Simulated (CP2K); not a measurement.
# Two attempts at AlSiH2F3 (SMILES F[Si](F)(F)[AlH2])

Wanted: the energy of AlSiH2F3, IPEA1-xTB.

The calculation is run with CP2K 2026.2.

## (1) The structure to begin with

AlSiH2F3 has 7 atoms, charge 0, and is taken as a singlet. As SMILES, `F[Si](F)(F)[AlH2]`. The shape comes from GFN2-xTB, which is rough for such elements, and wasn't checked as a minimum.

Bond lengths: F1–Si2 1.604 Å, Si2–F3 1.604 Å, Si2–F4 1.604 Å, Si2–Al5 2.446 Å, Al5–H6 1.556 Å, Al5–H7 1.554 Å. Angles: F1–Si2–F3 100.1°, F1–Si2–F4 100.1°, F1–Si2–Al5 114.4°, F3–Si2–F4 100.8°, F3–Si2–Al5 119.0°, F4–Si2–Al5 119.2°, Si2–Al5–H6 117.4°, Si2–Al5–H7 119.1°, H6–Al5–H7 123.5°.

## (2) First attempt

mol.inp

```
&global
 project_name mol
 run_type ENERGY
 print_level MEDIUM
&end global
&force_eval
 method QUICKSTEP
 &dft
  charge 0
  multiplicity 1
  &qs
   method XTB
   eps_default 1.0E-10
   &xtb
    gfn_type TBLITE
    &tblite
     method IPEA1
    &end tblite
    check_atomic_charges F
   &end xtb
  &end qs
  &poisson
   periodic NONE
   poisson_solver ANALYTIC
  &end poisson
  &scf
   scf_guess ATOMIC
   eps_scf 1.0E-07
   max_scf 150
   added_mos 2
   &diagonalization
    algorithm STANDARD
   &end diagonalization
   &mixing
    method DIRECT_P_MIXING
    alpha 0.4
   &end mixing
  &end scf
  # extra output
  &print
   &moments
    periodic F
    reference COM
    max_moment 1
   &end moments
   &mo ON
    energies T
    occupation_numbers T
    ndigits 6
    &each
     qs_scf 0
    &end each
    add_last NUMERIC
   &end mo
   &hirshfeld OFF
   &end hirshfeld
  &end print
 &end dft
 &subsys
  &cell
   abc [Ang] 11.2 12.5 12
   periodic NONE
  &end cell
  &coord
   F      0.556800    -0.830810     1.907110
   Si     0.444070    -0.771090     0.308180
   F     -0.184870    -2.217400     0.016410
   F      1.976880    -1.023560    -0.090600
   Al    -0.699770     1.213900    -0.549070
   H     -1.226240     2.243040     0.492650
   H     -0.866860     1.385920    -2.084670
  &end coord
  &topology
   &center_coordinates
   &end center_coordinates
  &end topology
 &end subsys
&end force_eval
```

Run with:

```
$ OMP_NUM_THREADS=1 cp2k.psmp -i mol.inp > mol.out 2>&1
```

Output:

```text
*******************************************************************************
 *   ___                                                                       *
 *  /   \                                                                      *
 * [ABORT]                                                                     *
 *  \___/                            Unknown unit: Ang                         *
 *    |                                                                        *
 *  O/|                                                                        *
 * /| |                                                                        *
 * / \                                                   common/cp_units.F:384 *
 *******************************************************************************

 ===== Routine Calling Stack =====

            6 val_create_parsing
            5 section_vals_parse
            4 section_vals_parse
            3 section_vals_parse
            2 section_vals_parse
            1 read_input

Program received signal SIGABRT: Process abort signal.

Backtrace for this error:
#0  0x45846d60f957 in ???
#1  0x45848dec4cac in __pthread_kill_implementation
#2  0x45848de6bfb7 in raise
#3  0x45848de55d37 in abort
#4  0x45846dce2d83 in ???
#5  0x45846dce4297 in ???
#6  0x45846dce4497 in ???
#7  0x45846dd19b03 in ???
#8  0x45846de509a7 in ???
#9  0x45846de51aab in ???
#10  0x45846de5367b in ???
#11  0x45846de538f7 in ???
#12  0x45846de538f7 in ???
#13  0x45846de538f7 in ???
#14  0x45846d729807 in ???
#15  0x45846df94e8b in ???
#16  0x45846df99d0b in ???
#17  0x45846d6b0db3 in ???
#18  0x45846d6aef13 in ???
#19  0x45848de56573 in __libc_start_call_main
#20  0x45848de56657 in __libc_start_main_impl
#21  0x45846d6af06f in ???
#22  0xffffffffffffffff in ???
```

It took 0.22 s on 1 thread of Arm Neoverse V1, shared host.

## (3) Reading the log

The program refused the input.

The telling line is `\___/                            Unknown unit: Ang`. The fault: the input holds a word that the program doesn't know.

## (4) Second attempt

job.inp

```
&GLOBAL
 PROJECT job
 RUN_TYPE ENERGY
 PRINT_LEVEL MEDIUM
&END GLOBAL
&FORCE_EVAL
 METHOD QS
 &DFT
  # Quickstep
  &QS
   METHOD XTB
   EPS_DEFAULT 1.0E-10
   &XTB
    GFN_TYPE TBLITE
    &TBLITE
     METHOD IPEA1
    &END TBLITE
    CHECK_ATOMIC_CHARGES F
   &END XTB
  &END QS
  &POISSON
   PERIODIC NONE
   POISSON_SOLVER ANALYTIC
  &END POISSON
  &SCF
   SCF_GUESS ATOMIC
   EPS_SCF 1.0E-07
   MAX_SCF 150
   ADDED_MOS 2
   &DIAGONALIZATION
    ALGORITHM STANDARD
   &END DIAGONALIZATION
   &MIXING
    METHOD DIRECT_P_MIXING
    ALPHA 0.4
   &END MIXING
  &END SCF
  &PRINT
   &MOMENTS
    PERIODIC F
    REFERENCE COM
    MAX_MOMENT 1
   &END MOMENTS
   &MO ON
    ENERGIES T
    OCCUPATION_NUMBERS T
    NDIGITS 6
    &EACH
     QS_SCF 0
    &END EACH
    ADD_LAST NUMERIC
   &END MO
   &HIRSHFELD OFF
   &END HIRSHFELD
  &END PRINT
 &END DFT
 &SUBSYS
  # box in angstrom
  &CELL
   ABC 11.2 12.5 12
   PERIODIC NONE
  &END CELL
  &COORD
   F      0.556800    -0.830810     1.907110
   Si     0.444070    -0.771090     0.308180
   F     -0.184870    -2.217400     0.016410
   F      1.976880    -1.023560    -0.090600
   Al    -0.699770     1.213900    -0.549070
   H     -1.226240     2.243040     0.492650
   H     -0.866860     1.385920    -2.084670
  &END COORD
  &TOPOLOGY
   &CENTER_COORDINATES
   &END CENTER_COORDINATES
  &END TOPOLOGY
 &END SUBSYS
&END FORCE_EVAL
```

Run with:

```
$ OMP_NUM_THREADS=1 cp2k.psmp job.inp > job.out
```

Output:

```text
CP2K| version string:                                       CP2K version 2026.2
[...]
 GLOBAL| Method name                                                        CP2K
[...]
 GLOBAL| Run type                                                         ENERGY
[...]
                             - Atoms:                                          7
[...]
                             - Spherical basis functions:                     37
[...]
 Number of electrons:                                                         30
[...]
  *** SCF run converged in    17 steps ***
[...]
  Fermi energy:                                                -0.26611462242283
[...]
 TB_DIPOLE| Moment [Debye]         -1.09881388       1.90275350      -0.96128000
 TB_DIPOLE| Derivative [a.u.]       0.00000000       0.00000000       0.00000000
[...]
 ENERGY| Total FORCE_EVAL ( QS ) energy [hartree]            -20.757042891004893
[...]
```

Wall time 0.32 s (1 thread of Arm Neoverse V1, shared host).

## (5) Outcome

Level: IPEA1-xTB.

| quantity | value |
| --- | --- |
| total energy | -20.75704 Eh |
| dipole moment (from atomic charges alone) | 2.40 D |
| HOMO energy | -11.89 eV |
| LUMO energy | -6.35 eV |
| HOMO–LUMO gap | 5.54 eV |
